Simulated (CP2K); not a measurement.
# [GeF3]− (SMILES [F][Ge-]([F])[F]): GFN2-xTB

What is the vertical ionisation energy of [GeF3]− at GFN2-xTB? 

The calculation is run with CP2K 2026.2.

## Step 1: Starting point

The species is [GeF3]− (4 atoms), meant as a singlet with charge -1. As SMILES, `[F][Ge-]([F])[F]`. Geometry: a GFN2-xTB relaxation, a rough one for these elements and not checked as a minimum.

Bond lengths: Ge1–F2 2.015 Å, Ge1–F3 2.020 Å, Ge1–F4 2.021 Å. Angles: F2–Ge1–F3 101.7°, F2–Ge1–F4 101.8°, F3–Ge1–F4 102.5°.

## Step 2: Energy and forces at GFN2-xTB

The input, molecule.xyz:

```xyz
4

Ge    -0.007690     0.004630     0.667770
F      1.806220    -0.034700    -0.209550
F     -0.868040     1.590930    -0.240550
F     -0.930480    -1.560860    -0.217670
```

The input, qs.inp:

```
&GLOBAL
  PROJECT_NAME qs
  RUN_TYPE ENERGY_FORCE
  PRINT_LEVEL MEDIUM
&END GLOBAL

&FORCE_EVAL
  METHOD Quickstep
  &DFT
    CHARGE -1
    MULTIPLICITY 1
    # Quickstep
    &QS
      METHOD XTB
      EPS_DEFAULT 1.0E-10
      &XTB
        GFN_TYPE TBLITE
        &TBLITE
          METHOD GFN2
        &END TBLITE
        CHECK_ATOMIC_CHARGES F
      &END XTB
    &END QS
    # no periodic images
    &POISSON
      PERIODIC NONE
      POISSON_SOLVER ANALYTIC
    &END POISSON
    # SCF settings
    &SCF
      SCF_GUESS ATOMIC
      EPS_SCF 1.0E-06
      MAX_SCF 150
      ADDED_MOS 8
      &DIAGONALIZATION
        ALGORITHM STANDARD
      &END DIAGONALIZATION
      &MIXING
        METHOD DIRECT_P_MIXING
        ALPHA 0.4
      &END MIXING
      &SMEAR ON
        METHOD FERMI_DIRAC
        ELECTRONIC_TEMPERATURE [K] 300
      &END SMEAR
    &END SCF
    # extra output
    &PRINT
      &MOMENTS
        PERIODIC F
        REFERENCE COM
        MAX_MOMENT 1
      &END MOMENTS
      &MO ON
        ENERGIES T
        OCCUPATION_NUMBERS T
        NDIGITS 6
        &EACH
          QS_SCF 0
        &END EACH
        ADD_LAST NUMERIC
      &END MO
      &HIRSHFELD OFF
      &END HIRSHFELD
    &END PRINT
  &END DFT
  # structure
  &SUBSYS
    # vacuum box
    &CELL
      ABC [angstrom] 10.7 11.2 8.9
      PERIODIC NONE
    &END CELL
    &TOPOLOGY
      COORD_FILE_NAME molecule.xyz
      COORD_FILE_FORMAT XYZ
      &CENTER_COORDINATES
      &END CENTER_COORDINATES
    &END TOPOLOGY
  &END SUBSYS
  &PRINT
    &FORCES ON
    &END FORCES
  &END PRINT
&END FORCE_EVAL
```

Started as:

```sh
$ OMP_NUM_THREADS=1 cp2k.psmp -i qs.inp > qs.out 2>&1
```

The log of the run:

```text
CP2K| version string:                                       CP2K version 2026.2
[...]
 GLOBAL| Method name                                                        CP2K
[...]
 GLOBAL| Run type                                                   ENERGY_FORCE
[...]
                             - Atoms:                                          4
[...]
                             - Spherical basis functions:                     21
[...]
 Number of electrons:                                                         26
[...]
  *** SCF run converged in    15 steps ***
[...]
  Fermi energy:                                                -0.00307247769278
[...]
 TB_DIPOLE| Moment [Debye]         -0.02838182       0.03435579       4.43976740
 TB_DIPOLE| Derivative [a.u.]       0.00000000       0.00000000       0.00000000
[...]
 ENERGY| Total FORCE_EVAL ( QS ) energy [hartree]            -16.571757309521558
 FORCES| Atomic forces [hartree/bohr]
 FORCES|   Atom     x               y               z               |f|
 FORCES|      1 -1.04926404E-04 -2.81574658E-05  4.50267308E-05   1.17600169E-04
 FORCES|      2  1.44646465E-04 -1.25668407E-05 -4.82329899E-05   1.52993289E-04
 FORCES|      3 -3.84780099E-05 -7.05812577E-05 -6.43968239E-06   8.06457730E-05
 FORCES|      4 -1.24205063E-06  1.11305564E-04  9.64594153E-06   1.11729654E-04
 FORCES| Sum     1.04693272E-17  6.53231809E-18  6.93719984E-18
 FORCES| Total atomic force                                       1.41563673E-17
[...]
```

It took 0.95 s on 1 thread of Intel Xeon Platinum 8488C (Sapphire Rapids), shared host; peak memory 0.19 GiB.

## Step 3: Doublet neutral GeF3, same level

molecule.xyz is that of step 2.

The input, molecule.inp:

```
&GLOBAL
  PROJECT molecule
  RUN_TYPE ENERGY_FORCE
  PRINT_LEVEL MEDIUM
&END GLOBAL

&FORCE_EVAL
  METHOD Quickstep
  &DFT
    CHARGE 0
    MULTIPLICITY 2
    LSD T
    ! Quickstep
    &QS
      METHOD XTB
      EPS_DEFAULT 1.0E-10
      &XTB
        GFN_TYPE TBLITE
        &TBLITE
          METHOD GFN2
        &END TBLITE
        CHECK_ATOMIC_CHARGES F
      &END XTB
    &END QS
    ! no periodic images
    &POISSON
      PERIODIC NONE
      POISSON_SOLVER ANALYTIC
    &END POISSON
    &SCF
      SCF_GUESS ATOMIC
      EPS_SCF 1.0E-06
      MAX_SCF 150
      ADDED_MOS 2
      &DIAGONALIZATION
        ALGORITHM STANDARD
      &END DIAGONALIZATION
      &MIXING
        METHOD DIRECT_P_MIXING
        ALPHA 0.4
      &END MIXING
      &SMEAR ON
        METHOD FERMI_DIRAC
        ELECTRONIC_TEMPERATURE [K] 300
      &END SMEAR
    &END SCF
    ! extra output
    &PRINT
      &MOMENTS
        PERIODIC F
        REFERENCE COM
        MAX_MOMENT 1
      &END MOMENTS
      &MO ON
        ENERGIES T
        OCCUPATION_NUMBERS T
        NDIGITS 6
        &EACH
          QS_SCF 0
        &END EACH
        ADD_LAST NUMERIC
      &END MO
      &HIRSHFELD OFF
      &END HIRSHFELD
    &END PRINT
  &END DFT
  &SUBSYS
    &CELL
      ABC [angstrom] 10.7 11.2 8.9
      PERIODIC NONE
    &END CELL
    &TOPOLOGY
      COORD_FILE_NAME molecule.xyz
      COORD_FILE_FORMAT XYZ
      &CENTER_COORDINATES
      &END CENTER_COORDINATES
    &END TOPOLOGY
  &END SUBSYS
  &PRINT
    &FORCES ON
    &END FORCES
  &END PRINT
&END FORCE_EVAL
```

Started as:

```sh
$ OMP_NUM_THREADS=1 cp2k.psmp molecule.inp > molecule.out
```

The log of the run:

```text
CP2K| version string:                                       CP2K version 2026.2
[...]
 GLOBAL| Method name                                                        CP2K
[...]
 GLOBAL| Run type                                                   ENERGY_FORCE
[...]
                             - Atoms:                                          4
[...]
                             - Spherical basis functions:                     21
[...]
 Number of electrons:                                                         13
[...]
  *** SCF run converged in    30 steps ***
[...]
  Fermi energy:                                                -0.49482450195946
[...]
 TB_DIPOLE| Moment [Debye]         -0.03106818       0.01862668       2.68702294
 TB_DIPOLE| Derivative [a.u.]       0.00000000       0.00000000       0.00000000
[...]
 ENERGY| Total FORCE_EVAL ( QS ) energy [hartree]            -16.221707195795659
 FORCES| Atomic forces [hartree/bohr]
 FORCES|   Atom     x               y               z               |f|
 FORCES|      1  3.01144093E-04 -1.87488877E-04 -2.63695431E-02   2.63719291E-02
 FORCES|      2 -1.35392677E-02  3.03029700E-04  8.69190275E-03   1.60920096E-02
 FORCES|      3  6.37964285E-03 -1.18617038E-02  8.92314147E-03   1.61561850E-02
 FORCES|      4  6.85848081E-03  1.17461629E-02  8.75449889E-03   1.61756717E-02
 FORCES| Sum     1.12757026E-17 -5.20417043E-18  1.21430643E-17
 FORCES| Total atomic force                                       1.73689053E-17
[...]
```

Run time: 1.1 s. Hardware: 1 thread of Intel Xeon Platinum 8488C (Sapphire Rapids), shared host; peak memory 0.19 GiB.

## Step 4: Summary of results

At GFN2-xTB:

| quantity | value |
| --- | --- |
| singlet [GeF3]−: total energy | -16.57176 Eh |
| singlet [GeF3]−: HOMO energy | -5.82 eV |
| singlet [GeF3]−: LUMO energy | 0.82 eV |
| singlet [GeF3]−: HOMO–LUMO gap | 6.64 eV |
| singlet [GeF3]−: largest force on an atom | 0.008 eV/Å |
| doublet neutral GeF3: total energy | -16.22171 Eh |
| doublet neutral GeF3: dipole moment (from atomic charges alone) | 2.69 D |
| doublet neutral GeF3: HOMO energy (highest over α and β) | -13.67 eV |
| doublet neutral GeF3: LUMO energy (lowest over α and β) | -13.26 eV |
| doublet neutral GeF3: largest force on an atom | 1.356 eV/Å |
| vertical ionisation energy (to the doublet neutral) | 9.525 eV |

**Reading.** Removing an electron at fixed nuclei costs 9.53 eV (220 kcal/mol). xTB total energies overstate such differences by several eV unless an empirical shift is taken off; none is applied here.
